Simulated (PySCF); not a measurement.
# InC (quartet) at other levels of theory, part 2 of 3

PySCF 2.14.0; each run moves one setting of the base script, with the edits that it forces. Earlier steps stand in the parts before.

## 6. NEVPT2 (ROHF)

Run 4 changes step after the SCF: mp2 → nevpt2; SCF type: UHF → ROHF; active space: none → 7 electrons in 8 orbitals.

File input.py:

```python
from pyscf import gto, scf, mcscf, mrpt

mol = gto.M(
    atom='In 0 0 0; C 0 0 1.89',
    basis='sto-3g',
    charge=0,
    spin=3,
    verbose=4,
)
mf = scf.ROHF(mol)
mf.kernel()
mc = mcscf.CASSCF(mf, 8, 7)
mc.kernel()
mc.analyze()
mrpt.NEVPT(mc).kernel()
mf.dip_moment()
print('orbital energies (hartree):', mf.mo_energy[..., max(0, mol.nelec[1]-3):mol.nelec[0]+3].round(4))
```

Started as:

```console
OMP_NUM_THREADS=1 python input.py
```

What it wrote:

```text
[lines on the frontier levels of each cycle are left out]
[... 20 set-up lines left out, the same as in an earlier log ...]
******** <class 'pyscf.scf.rohf.ROHF'> ********
method = ROHF
[... 12 set-up lines left out, the same as in an earlier log ...]
num. doubly occ = 26  num. singly occ = 3
[... 1 set-up line left out, the same as in an earlier log ...]
init E= -5704.64530095039
cycle= 1 E= -5719.94601339734  delta_E= -15.3  |g|= 0.403  |ddm|= 1.69
cycle= 2 E= -5719.88776455646  delta_E= 0.0582  |g|= 0.449  |ddm|= 1.38
cycle= 3 E= -5720.06882420515  delta_E= -0.181  |g|= 0.0924  |ddm|= 0.946
cycle= 4 E= -5720.09508520102  delta_E= -0.0263  |g|= 0.0472  |ddm|= 0.367
cycle= 5 E= -5720.10813139693  delta_E= -0.013  |g|= 0.0313  |ddm|= 0.345
cycle= 6 E= -5720.10764796803  delta_E= 0.000483  |g|= 0.0262  |ddm|= 0.106
cycle= 7 E= -5720.10927113664  delta_E= -0.00162  |g|= 0.0276  |ddm|= 0.372
cycle= 8 E= -5720.11127107517  delta_E= -0.002  |g|= 0.00796  |ddm|= 0.155
cycle= 9 E= -5720.11116365599  delta_E= 0.000107  |g|= 0.00715  |ddm|= 0.0492
cycle= 10 E= -5720.11135775739  delta_E= -0.000194  |g|= 0.000928  |ddm|= 0.0539
cycle= 11 E= -5720.11135965648  delta_E= -1.9e-06  |g|= 0.000124  |ddm|= 0.00499
cycle= 12 E= -5720.11135967503  delta_E= -1.86e-08  |g|= 9.09e-05  |ddm|= 0.00126
cycle= 13 E= -5720.11135970263  delta_E= -2.76e-08  |g|= 9.09e-06  |ddm|= 0.000506
cycle= 14 E= -5720.11135970289  delta_E= -2.67e-10  |g|= 2.66e-06  |ddm|= 7.26e-05
Extra cycle  E= -5720.11135970292  delta_E= -2.09e-11  |g|= 1.34e-06  |ddm|= 1.65e-05
converged SCF energy = -5720.11135970292

******** <class 'pyscf.mcscf.mc1step.CASSCF'> ********
CAS (5e+2e, 8o), ncore = 24, nvir = 0
max_cycle_macro = 50
max_cycle_micro = 4
conv_tol = 1e-07
conv_tol_grad = None
orbital rotation max_stepsize = 0.02
orbital rotation threshold for CI restart = 0.01
augmented hessian ah_max_cycle = 30
augmented hessian ah_conv_tol = 1e-12
augmented hessian ah_linear dependence = 1e-14
augmented hessian ah_level shift = 1e-08
augmented hessian ah_start_tol = 2.5
augmented hessian ah_start_cycle = 3
augmented hessian ah_grad_trust_region = 3
kf_trust_region = 3
kf_interval = 4
ci_response_space = 4
ci_grad_trust_region = 3
with_dep4 0
natorb = False
canonicalization = True
sorting_mo_energy = False
ao2mo_level = 2
internal_rotation = False
******** <class 'pyscf.fci.direct_spin1.FCISolver'> ********
max. cycles = 50
conv_tol = 1e-08
davidson only = False
linear dependence = 1e-12
level shift = 0.001
max iter space = 12
nroots = 1
pspace_size = 400
spin = None
CASCI E = -5720.15346073796  S^2 = 3.7500000
Set conv_tol_grad to 0.000316228
macro iter   1 ( 21 JK    4 micro), CASSCF E = -5720.15557095700  dE = -2.11021904e-03  S^2 = 3.7500000
               |grad[o]|=0.012  |grad[c]|=0.0124  |ddm|=0.0329  |maxRot[o]|=0.159
macro iter   2 ( 21 JK    4 micro), CASSCF E = -5720.15796940395  dE = -2.39844695e-03  S^2 = 3.7500000
               |grad[o]|=0.00822  |grad[c]|=0.0111  |ddm|=0.00692  |maxRot[o]|=0.159
macro iter   3 ( 12 JK    3 micro), CASSCF E = -5720.16036645682  dE = -2.39705287e-03  S^2 = 3.7500000
               |grad[o]|=0.00863  |grad[c]|=0.00236  |ddm|=0.0193  |maxRot[o]|=0.149
macro iter   4 ( 12 JK    3 micro), CASSCF E = -5720.16267398262  dE = -2.30752580e-03  S^2 = 3.7500000
               |grad[o]|=0.00881  |grad[c]|=0.00163  |ddm|=0.0184  |maxRot[o]|=0.149
macro iter   5 ( 13 JK    4 micro), CASSCF E = -5720.16431193521  dE = -1.63795259e-03  S^2 = 3.7500000
               |grad[o]|=0.00765  |grad[c]|=0.00668  |ddm|=0.0131  |maxRot[o]|=0.122
macro iter   6 ( 10 JK    3 micro), CASSCF E = -5720.16487907073  dE = -5.67135514e-04  S^2 = 3.7500000
               |grad[o]|=0.00615  |grad[c]|=0.00152  |ddm|=0.00314  |maxRot[o]|= 0.05
macro iter   7 ( 11 JK    3 micro), CASSCF E = -5720.16518558623  dE = -3.06515502e-04  S^2 = 3.7500000
               |grad[o]|=0.00554  |grad[c]|=0.00101  |ddm|=0.00183  |maxRot[o]|= 0.03
macro iter   8 ( 11 JK    3 micro), CASSCF E = -5720.16546833212  dE = -2.82745891e-04  S^2 = 3.7500000
               |grad[o]|=0.00523  |grad[c]|=0.000996  |ddm|=0.0018  |maxRot[o]|= 0.03
macro iter   9 ( 11 JK    3 micro), CASSCF E = -5720.16572566593  dE = -2.57333816e-04  S^2 = 3.7500000
               |grad[o]|=0.00485  |grad[c]|=0.00099  |ddm|=0.00179  |maxRot[o]|= 0.03
macro iter  10 ( 20 JK    4 micro), CASSCF E = -5720.16588067146  dE = -1.55005523e-04  S^2 = 3.7500000
               |grad[o]|=0.00446  |grad[c]|=0.00749  |ddm|=0.00541  |maxRot[o]|= 0.02
macro iter  11 ( 20 JK    4 micro), CASSCF E = -5720.16602461161  dE = -1.43940154e-04  S^2 = 3.7500000
               |grad[o]|=0.00425  |grad[c]|=0.00756  |ddm|=0.00515  |maxRot[o]|= 0.02
macro iter  12 ( 10 JK    2 micro), CASSCF E = -5720.16615588408  dE = -1.31272469e-04  S^2 = 3.7500000
               |grad[o]|=0.00402  |grad[c]|=0.00356  |ddm|=0.00151  |maxRot[o]|= 0.02
macro iter  13 ( 19 JK    4 micro), CASSCF E = -5720.16638963738  dE = -2.33753295e-04  S^2 = 3.7500000
               |grad[o]|=0.00379  |grad[c]|=0.00995  |ddm|=0.0061  |maxRot[o]|= 0.04
macro iter  14 ( 18 JK    4 micro), CASSCF E = -5720.16647898258  dE = -8.93452070e-05  S^2 = 3.7500000
               |grad[o]|=0.00318  |grad[c]|=0.0073  |ddm|=0.0045  |maxRot[o]|= 0.02
macro iter  15 ( 18 JK    4 micro), CASSCF E = -5720.16655879863  dE = -7.98160445e-05  S^2 = 3.7500000
               |grad[o]|=0.00319  |grad[c]|=0.00743  |ddm|=0.00432  |maxRot[o]|= 0.02
macro iter  16 ( 15 JK    4 micro), CASSCF E = -5720.16669978151  dE = -1.40982881e-04  S^2 = 3.7500000
               |grad[o]|=0.00307  |grad[c]|=0.00492  |ddm|=0.00323  |maxRot[o]|= 0.04
macro iter  17 ( 12 JK    4 micro), CASSCF E = -5720.16681177412  dE = -1.11992607e-04  S^2 = 3.7500000
               |grad[o]|=0.00232  |grad[c]|=0.00285  |ddm|=0.00247  |maxRot[o]|=0.0561
macro iter  18 (  7 JK    2 micro), CASSCF E = -5720.16683253038  dE = -2.07562671e-05  S^2 = 3.7500000
               |grad[o]|=0.00133  |grad[c]|=0.000678  |ddm|=0.000812  |maxRot[o]|=0.0267
macro iter  19 (  3 JK    1 micro), CASSCF E = -5720.16683270839  dE = -1.78003575e-07  S^2 = 3.7500000
               |grad[o]|=0.000145  |grad[c]|=0.000119  |ddm|=7.28e-05  |maxRot[o]|=0.00194
macro iter  20 (  1 JK    1 micro), CASSCF E = -5720.16683270900  dE = -6.17546903e-10  S^2 = 3.7500000
               |grad[o]|=2.51e-05  |grad[c]|=2.57e-05  |ddm|=    0  |maxRot[o]|=    0
1-step CASSCF converged in  20 macro (265 JK  64 micro) steps
CASSCF canonicalization
Density matrix diagonal elements [1.9760767  1.85895897 1.04773919 0.97794425 0.97794425 0.06856563
 0.06856563 0.02420539]
CASSCF energy = -5720.16683270900
CASCI E = -5720.16683270900  E(CI) = -10.0550118597594  S^2 = 3.7500000
Natural occ [1.97642697 1.88849446 1.01864143 0.98662749 0.98662749 0.05988238
 0.05988238 0.02341739]
Natural orbital (expansion on meta-Lowdin AOs) in CAS space
               #1        #2        #3        #4        #5
0 In 1s         -0.00062   0.00091   0.00010  -0.00000  -0.00000
0 In 2s          0.00149  -0.00315  -0.00013   0.00000   0.00000
0 In 3s         -0.00309   0.00779   0.00003  -0.00000  -0.00000
0 In 4s          0.03194  -0.03441  -0.00483   0.00000   0.00000
0 In 5s         -0.42198   0.83463   0.14669  -0.00000  -0.00000
0 In 2px         0.00000  -0.00000   0.00000  -0.00075  -0.00013
0 In 2py        -0.00000  -0.00000   0.00000   0.00013  -0.00075
0 In 2pz         0.00097   0.00070   0.00065   0.00000  -0.00000
0 In 3px         0.00000   0.00000  -0.00000   0.00040   0.00007
0 In 3py         0.00000   0.00000  -0.00000  -0.00007   0.00040
0 In 3pz         0.00020  -0.00011  -0.00218  -0.00000  -0.00000
0 In 4px         0.00000  -0.00000   0.00000  -0.01556  -0.00282
0 In 4py         0.00000  -0.00000   0.00000   0.00282  -0.01556
0 In 4pz         0.02912   0.01780   0.01957   0.00000   0.00000
0 In 5px         0.00000   0.00000  -0.00000   0.41213   0.07461
0 In 5py         0.00000   0.00000  -0.00000  -0.07461   0.41213
0 In 5pz        -0.36491  -0.37851  -0.43829  -0.00000  -0.00000
0 In 3dxy       -0.00000   0.00000   0.00000  -0.00000   0.00000
0 In 3dyz        0.00000  -0.00000  -0.00000  -0.00033   0.00180
0 In 3dz^2      -0.00039  -0.00089  -0.00208  -0.00000  -0.00000
0 In 3dxz        0.00000  -0.00000  -0.00000   0.00180   0.00033
0 In 3dx2-y2    -0.00000   0.00000  -0.00000   0.00000  -0.00000
0 In 4dxy        0.00000  -0.00000  -0.00000  -0.00000  -0.00000
0 In 4dyz       -0.00000   0.00000   0.00000   0.01162  -0.06418
0 In 4dz^2      -0.07423   0.03240   0.05768  -0.00000  -0.00000
0 In 4dxz       -0.00000   0.00000   0.00000  -0.06418  -0.01162
0 In 4dx2-y2    -0.00000   0.00000   0.00000  -0.00000   0.00000
1 C 1s          -0.01037   0.00056   0.00010  -0.00000  -0.00000
1 C 2s          -0.79849  -0.32971   0.33253   0.00000   0.00000
1 C 2px          0.00000   0.00000  -0.00000   0.89110   0.16132
1 C 2py          0.00000   0.00000  -0.00000  -0.16132   0.89110
1 C 2pz          0.20902  -0.22089   0.81979   0.00000   0.00000
               #6        #7        #8
0 In 1s          0.00000   0.00000   0.00017
0 In 2s         -0.00000  -0.00000  -0.00116
0 In 3s          0.00000   0.00000   0.00342
0 In 4s          0.00000   0.00000  -0.00068
0 In 5s          0.00000   0.00000   0.29340
0 In 2px         0.00023  -0.00116   0.00000
0 In 2py        -0.00116  -0.00023   0.00000
0 In 2pz         0.00000   0.00000  -0.00054
0 In 3px        -0.00054   0.00276  -0.00000
0 In 3py         0.00276   0.00054  -0.00000
0 In 3pz        -0.00000  -0.00000   0.00339
0 In 4px         0.00503  -0.02563   0.00000
0 In 4py        -0.02563  -0.00503   0.00000
0 In 4pz         0.00000   0.00000  -0.01030
0 In 5px        -0.17488   0.89053  -0.00000
0 In 5py         0.89053   0.17488  -0.00000
0 In 5pz         0.00000   0.00000   0.71685
0 In 3dxy       -0.00000  -0.00000   0.00000
0 In 3dyz       -0.00101  -0.00020   0.00000
0 In 3dz^2      -0.00000  -0.00000  -0.00613
0 In 3dxz        0.00020  -0.00101   0.00000
0 In 3dx2-y2     0.00000   0.00000  -0.00000
0 In 4dxy        0.00000   0.00000  -0.00000
0 In 4dyz        0.03482   0.00684  -0.00000
0 In 4dz^2       0.00000   0.00000   0.18895
0 In 4dxz       -0.00684   0.03482  -0.00000
0 In 4dx2-y2    -0.00000  -0.00000   0.00000
1 C 1s           0.00000   0.00000   0.00638
1 C 2s           0.00000   0.00000  -0.37747
1 C 2px          0.08048  -0.40980   0.00000
1 C 2py         -0.40980  -0.08048   0.00000
1 C 2pz          0.00000   0.00000   0.47080
<mo_coeff-mcscf|mo_coeff-hf>  1      1        1.00000000
<mo_coeff-mcscf|mo_coeff-hf>  2      2        0.99999998
<mo_coeff-mcscf|mo_coeff-hf>  3      5        0.99999998
<mo_coeff-mcscf|mo_coeff-hf>  4      4        0.99818822
<mo_coeff-mcscf|mo_coeff-hf>  5      3        0.99818822
<mo_coeff-mcscf|mo_coeff-hf>  6      6        0.99999940
<mo_coeff-mcscf|mo_coeff-hf>  7      7        0.99999936
<mo_coeff-mcscf|mo_coeff-hf>  8      9        0.99485531
<mo_coeff-mcscf|mo_coeff-hf>  9      8        0.99485531
<mo_coeff-mcscf|mo_coeff-hf>  10     11       0.99895049
<mo_coeff-mcscf|mo_coeff-hf>  11     10       0.99895049
<mo_coeff-mcscf|mo_coeff-hf>  12     13       0.99418801
<mo_coeff-mcscf|mo_coeff-hf>  13     12       0.99418801
<mo_coeff-mcscf|mo_coeff-hf>  14     14       0.99999989
<mo_coeff-mcscf|mo_coeff-hf>  15     15       0.99992265
<mo_coeff-mcscf|mo_coeff-hf>  16     16       0.99997755
<mo_coeff-mcscf|mo_coeff-hf>  17     17       0.74558947
<mo_coeff-mcscf|mo_coeff-hf>  17     18       0.66640035
<mo_coeff-mcscf|mo_coeff-hf>  18     17      -0.66640035
<mo_coeff-mcscf|mo_coeff-hf>  18     18       0.74558947
<mo_coeff-mcscf|mo_coeff-hf>  19     19       0.99994409
<mo_coeff-mcscf|mo_coeff-hf>  20     24       0.94601597
<mo_coeff-mcscf|mo_coeff-hf>  21     23       0.94601597
<mo_coeff-mcscf|mo_coeff-hf>  22     22       0.99988959
<mo_coeff-mcscf|mo_coeff-hf>  23     21       0.99988959
<mo_coeff-mcscf|mo_coeff-hf>  24     20       0.40959768
<mo_coeff-mcscf|mo_coeff-hf>  24     25       0.91148656
<mo_coeff-mcscf|mo_coeff-hf>  25     20      -0.91060092
<mo_coeff-mcscf|mo_coeff-hf>  25     25       0.41091318
<mo_coeff-mcscf|mo_coeff-hf>  26     26       0.99850048
<mo_coeff-mcscf|mo_coeff-hf>  27     27       0.99989450
<mo_coeff-mcscf|mo_coeff-hf>  28     28       0.99999214
<mo_coeff-mcscf|mo_coeff-hf>  29     29       0.99999214
<mo_coeff-mcscf|mo_coeff-hf>  30     30       0.99999973
<mo_coeff-mcscf|mo_coeff-hf>  31     31       0.99999973
<mo_coeff-mcscf|mo_coeff-hf>  32     32       0.99998967
** Largest CI components **
  [alpha occ-orbitals] [beta occ-orbitals]            CI coefficient
  [0 1 2 3 4]          [0 1]                           0.932004378352
  [0 1 2 3 4]          [0 2]                          -0.137677105506
  [0 1 2 3 5]          [0 2]                          -0.127736767791
  [0 2 3 4 5]          [0 5]                           0.120462318562
  [0 1 2 4 6]          [0 2]                           0.127736767791
  [0 2 3 4 6]          [0 6]                           0.120462318562
 ** Mulliken pop on meta-lowdin orthogonal AOs  **
 ** Mulliken pop  **
pop of  0 In 1s           2.00000
pop of  0 In 2s           2.00000
pop of  0 In 3s           1.99997
pop of  0 In 4s           1.99982
pop of  0 In 5s           1.72686
pop of  0 In 2px          2.00000
pop of  0 In 2py          2.00000
pop of  0 In 2pz          2.00000
pop of  0 In 3px          1.99998
pop of  0 In 3py          1.99998
pop of  0 In 3pz          1.99997
pop of  0 In 4px          1.99842
pop of  0 In 4py          1.99842
pop of  0 In 4pz          1.99936
pop of  0 In 5px          0.22430
pop of  0 In 5py          0.22430
pop of  0 In 5pz          0.77666
pop of  0 In 3dxy         2.00000
pop of  0 In 3dyz         1.99999
pop of  0 In 3dz^2        1.99992
pop of  0 In 3dxz         1.99999
pop of  0 In 3dx2-y2      2.00000
pop of  0 In 4dxy         2.00000
pop of  0 In 4dyz         1.99325
pop of  0 In 4dz^2        1.92592
pop of  0 In 4dxz         1.99325
pop of  0 In 4dx2-y2      2.00000
pop of  1 C 1s            1.99992
pop of  1 C 2s            1.58271
pop of  1 C 2px           0.83057
pop of  1 C 2py           0.83057
pop of  1 C 2pz           0.89588
 ** Mulliken atomic charges  **
charge of    0In =      0.13963
charge of    1C =     -0.13963
Mulliken spin population analysis on meta-Lowdin AOs:
 ** Mulliken pop on meta-lowdin orthogonal AOs  **
 ** Mulliken pop  **
pop of  0 In 1s           0.00000
pop of  0 In 2s           0.00000
pop of  0 In 3s           0.00000
pop of  0 In 4s           0.00005
pop of  0 In 5s           0.01952
pop of  0 In 2px          0.00000
pop of  0 In 2py          0.00000
pop of  0 In 2pz          0.00000
pop of  0 In 3px          0.00000
pop of  0 In 3py          0.00000
pop of  0 In 3pz          0.00000
pop of  0 In 4px          0.00025
pop of  0 In 4py          0.00025
pop of  0 In 4pz          0.00035
pop of  0 In 5px          0.18290
pop of  0 In 5py          0.18290
pop of  0 In 5pz          0.16202
pop of  0 In 3dxy        -0.00000
pop of  0 In 3dyz         0.00000
pop of  0 In 3dz^2        0.00000
pop of  0 In 3dxz         0.00000
pop of  0 In 3dx2-y2     -0.00000
pop of  0 In 4dxy         0.00000
pop of  0 In 4dyz         0.00421
pop of  0 In 4dz^2        0.00210
pop of  0 In 4dxz         0.00421
pop of  0 In 4dx2-y2     -0.00000
pop of  1 C 1s           -0.00001
pop of  1 C 2s            0.14913
pop of  1 C 2px           0.80873
pop of  1 C 2py           0.80873
pop of  1 C 2pz           0.67463
 ** Mulliken atomic charges  **
charge of    0In =     48.44121
charge of    1C =      3.55879
spop of 0 In 1s         0.00000
spop of 0 In 2s         0.00000
spop of 0 In 3s         0.00000
spop of 0 In 4s         0.00005
spop of 0 In 5s         0.01952
spop of 0 In 2px        0.00000
spop of 0 In 2py        0.00000
spop of 0 In 2pz        0.00000
spop of 0 In 3px        0.00000
spop of 0 In 3py        0.00000
spop of 0 In 3pz        0.00000
spop of 0 In 4px        0.00025
spop of 0 In 4py        0.00025
spop of 0 In 4pz        0.00035
spop of 0 In 5px        0.18290
spop of 0 In 5py        0.18290
spop of 0 In 5pz        0.16202
spop of 0 In 3dxy      -0.00000
spop of 0 In 3dyz       0.00000
spop of 0 In 3dz^2      0.00000
spop of 0 In 3dxz       0.00000
spop of 0 In 3dx2-y2   -0.00000
spop of 0 In 4dxy       0.00000
spop of 0 In 4dyz       0.00421
spop of 0 In 4dz^2      0.00210
spop of 0 In 4dxz       0.00421
spop of 0 In 4dx2-y2   -0.00000
spop of 1 C 1s         -0.00001
spop of 1 C 2s          0.14913
spop of 1 C 2px         0.80873
spop of 1 C 2py         0.80873
spop of 1 C 2pz         0.67463
Mulliken atomic spins:
spin of  0In =      0.55879
spin of  1C =      2.44121

******** <class 'pyscf.mrpt.nevpt2.NEVPT'> ********
NEVPT2 (5e+2e, 8o), ncore = 24, nvir = 0
root = 0
Natural occ [1.97642697 1.88849446 1.01864143 0.98662749 0.98662749 0.05988238
 0.05988238 0.02341739]
Natural orbital (expansion on meta-Lowdin AOs) in CAS space
               #1        #2        #3        #4        #5
0 In 1s         -0.00062   0.00091   0.00010  -0.00000  -0.00000
0 In 2s          0.00149  -0.00315  -0.00013   0.00000   0.00000
0 In 3s         -0.00309   0.00779   0.00003  -0.00000  -0.00000
0 In 4s          0.03194  -0.03441  -0.00483   0.00000   0.00000
0 In 5s         -0.42198   0.83463   0.14669  -0.00000  -0.00000
0 In 2px         0.00000  -0.00000   0.00000  -0.00075  -0.00013
0 In 2py        -0.00000  -0.00000   0.00000   0.00013  -0.00075
0 In 2pz         0.00097   0.00070   0.00065   0.00000  -0.00000
0 In 3px         0.00000   0.00000  -0.00000   0.00040   0.00007
0 In 3py         0.00000   0.00000  -0.00000  -0.00007   0.00040
0 In 3pz         0.00020  -0.00011  -0.00218  -0.00000  -0.00000
0 In 4px         0.00000  -0.00000   0.00000  -0.01556  -0.00282
0 In 4py         0.00000  -0.00000   0.00000   0.00282  -0.01556
0 In 4pz         0.02912   0.01780   0.01957   0.00000   0.00000
0 In 5px         0.00000   0.00000  -0.00000   0.41213   0.07461
0 In 5py         0.00000   0.00000  -0.00000  -0.07461   0.41213
0 In 5pz        -0.36491  -0.37851  -0.43829  -0.00000  -0.00000
0 In 3dxy       -0.00000   0.00000   0.00000  -0.00000   0.00000
0 In 3dyz        0.00000  -0.00000  -0.00000  -0.00033   0.00180
0 In 3dz^2      -0.00039  -0.00089  -0.00208  -0.00000  -0.00000
0 In 3dxz        0.00000  -0.00000  -0.00000   0.00180   0.00033
0 In 3dx2-y2    -0.00000   0.00000  -0.00000   0.00000  -0.00000
0 In 4dxy        0.00000  -0.00000  -0.00000  -0.00000  -0.00000
0 In 4dyz       -0.00000   0.00000   0.00000   0.01162  -0.06418
0 In 4dz^2      -0.07423   0.03240   0.05768  -0.00000  -0.00000
0 In 4dxz       -0.00000   0.00000   0.00000  -0.06418  -0.01162
0 In 4dx2-y2    -0.00000   0.00000   0.00000  -0.00000   0.00000
1 C 1s          -0.01037   0.00056   0.00010  -0.00000  -0.00000
1 C 2s          -0.79849  -0.32971   0.33253   0.00000   0.00000
1 C 2px          0.00000   0.00000  -0.00000   0.89110   0.16132
1 C 2py          0.00000   0.00000  -0.00000  -0.16132   0.89110
1 C 2pz          0.20902  -0.22089   0.81979   0.00000   0.00000
               #6        #7        #8
0 In 1s          0.00000   0.00000   0.00017
0 In 2s         -0.00000  -0.00000  -0.00116
0 In 3s          0.00000   0.00000   0.00342
0 In 4s          0.00000   0.00000  -0.00068
0 In 5s          0.00000   0.00000   0.29340
0 In 2px         0.00023  -0.00116   0.00000
0 In 2py        -0.00116  -0.00023   0.00000
0 In 2pz         0.00000   0.00000  -0.00054
0 In 3px        -0.00054   0.00276  -0.00000
0 In 3py         0.00276   0.00054  -0.00000
0 In 3pz        -0.00000  -0.00000   0.00339
0 In 4px         0.00503  -0.02563   0.00000
0 In 4py        -0.02563  -0.00503   0.00000
0 In 4pz         0.00000   0.00000  -0.01030
0 In 5px        -0.17488   0.89053  -0.00000
0 In 5py         0.89053   0.17488  -0.00000
0 In 5pz         0.00000   0.00000   0.71685
0 In 3dxy       -0.00000  -0.00000   0.00000
0 In 3dyz       -0.00101  -0.00020   0.00000
0 In 3dz^2      -0.00000  -0.00000  -0.00613
0 In 3dxz        0.00020  -0.00101   0.00000
0 In 3dx2-y2     0.00000   0.00000  -0.00000
0 In 4dxy        0.00000   0.00000  -0.00000
0 In 4dyz        0.03482   0.00684  -0.00000
0 In 4dz^2       0.00000   0.00000   0.18895
0 In 4dxz       -0.00684   0.03482  -0.00000
0 In 4dx2-y2    -0.00000  -0.00000   0.00000
1 C 1s           0.00000   0.00000   0.00638
1 C 2s           0.00000   0.00000  -0.37747
1 C 2px          0.08048  -0.40980   0.00000
1 C 2py         -0.40980  -0.08048   0.00000
1 C 2pz          0.00000   0.00000   0.47080
<CAS-nat-orb|mo-hf>  25     20      -0.91152817
<CAS-nat-orb|mo-hf>  25     25       0.41026775
<CAS-nat-orb|mo-hf>  26     26       0.98224867
<CAS-nat-orb|mo-hf>  27     27       0.98315559
<CAS-nat-orb|mo-hf>  28     28       0.99423626
<CAS-nat-orb|mo-hf>  29     29       0.99423626
<CAS-nat-orb|mo-hf>  30     30       0.91350524
<CAS-nat-orb|mo-hf>  31     31       0.91350524
<CAS-nat-orb|mo-hf>  32     32       0.99975486
Sr    (-1)',   E = -0.00000000000000
Si    (+1)',   E = -0.00356895219368
Sijrs (0)  ,   E = 0.00000000000000
Sijr  (+1) ,   E = -0.00000000000000
Srsi  (-1) ,   E = -0.00000000000000
Srs   (-2) ,   E = 0.00000000000000
Sij   (+2) ,   E = -0.00196605382289
Sir   (0)' ,   E = -0.00000000000000
Nevpt2 Energy = -0.005535006016572
Dipole moment(X, Y, Z, Debye):  0.00000,  0.00000,  0.18303
orbital energies (hartree): [-0.502  -0.4655 -0.1804  0.0202  0.0399  0.0399  0.2876  0.2876  0.6131]
```

It took 4.9 s on 1 thread of Arm Neoverse V1, shared host.

Outcome: E(SCF) = -5720.111360 Eh (+0.0568 eV from the base), 14 cycles, E(CAS) − E(SCF) = -0.05547 Eh, NEVPT2 = -0.00554 Eh, μ = 0.18 D (of the SCF density).

Natural occupations of the active orbitals: 1.98, 1.89, 1.02, 0.99, 0.99, 0.06, 0.06, 0.02. 

(Continued in part 3 of 3.)
